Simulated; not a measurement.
# Ti4HO2: the cost of one run

Computed with an electronic-structure code (DFT PBE, scalar-relativistic, plane waves, PAW, unless a step's input says otherwise).

4 further runs of the same task are left out: 1 for a known fault of the program, 1 that didn't finish, 2 set aside as unsound or not needed.

## 1. The system as given

It takes space group P-3m1 (No. 164, trigonal). Conventional cell: a = 2.919 Å, b = 2.919 Å, c = 4.713 Å, α = 90.00°, β = 90.00°, γ = 120.00°. Ti (site symmetry 3m) has 3 O at 2.14 Å in its first shell of neighbours. O (site symmetry -3m) has 6 Ti at 2.14 Å in its first shell of neighbours.

As a file:

```xyz
3
Lattice="2.9194 0.0000 0.0000 -1.4597 2.5283 0.0000 0.0000 0.0000 4.7130" Properties=species:S:1:pos:R:3 pbc="T T T"
Ti    1.4597    0.8428    1.3137
Ti    0.0000    1.6855    3.3993
O     0.0000    0.0000    0.0000
```

Source of the structure: the Crystallography Open Database.

## 6. Plan of the scan

Atoms count from 1 in the order of the input.

H is moved over the surface cell; relaxed at each place: the height of the adsorbate's atoms; substrate rigid; the origin of the map has the adsorbate above Ti6.

First coordinate, position of H7 along the first surface vector, from above Ti6: 6 values from 0.000 to 0.833, periodic. Second coordinate, position of H7 along the second surface vector, from above Ti6: 6 values from 0.000 to 0.833, periodic.

Relaxed at each point: the height of the adsorbate's atoms; substrate rigid. Points are written as (first, second).

The two vectors of the plane (Å): (2.979, 0.000, 0.000); (-1.489, 2.580, 0.000).

(The set-up runs are not shown.)

## 7. Point (0/6, 0/6) of the map's two axes

The input, input.yaml:

```yaml
crystal:
  lattice:
    - [2.9788563649, 0.0, 0.0]
    - [-1.4894281825, 2.5797652862, 0.0]
    - [0.0, 0.0, 22.8294033475]
  atoms:
    - { symbol: Ti, position: [0.3333333333, 0.6666666667, 0.1752126387] }
    - { symbol: O, position: [0.0, 0.0, 0.2312502664] }
    - { symbol: Ti, position: [0.6666666667, 0.3333333333, 0.2872878942] }
    - { symbol: Ti, position: [0.3333333333, 0.6666666667, 0.3868265946] }
    - { symbol: O, position: [0.0, 0.0, 0.4408221888] }
    - { symbol: Ti, position: [0.6666666667, 0.3333333333, 0.4962636638] }
    - { symbol: H, position: [0.6666666667, 0.3333333333, 0.5803657304] }
basis:
  ecutwfc: 420
kpoints:
  mp_grid: { grid: [9, 9, 1] }
hamiltonian:
  xc: pbe
  pseudopotentials: { kind: paw, paw: { folder: soft_1 } }
scf:
  occupations: { method: gaussian, width: 0.1 }
output:
  forces: true
  eigenvalues: true
  write_density: true
  write_potential: true
  elf: true
  volumetric_format: npy
relax:
  adjacent_minimum: "off"
  f_tol: 0.025
  max_steps: 16
  constraints: [{ sites: [0, 1, 2, 3, 4, 5] }, { sites: [6], fix: xy }]
efield:
  axis: 3
  dipole_correction: true
  ramp_width: 0.04
```

On the command line:

```
> dft run input.yaml --threads 2 --pin off --max-ram 6144MiB --backend cpu --events-out ev --progress --plain --runs-dir out
```

What time and memory should one allow on 2 threads of Arm Neoverse N1, shared host?

About 48 s, with a peak of 0.42 GiB.
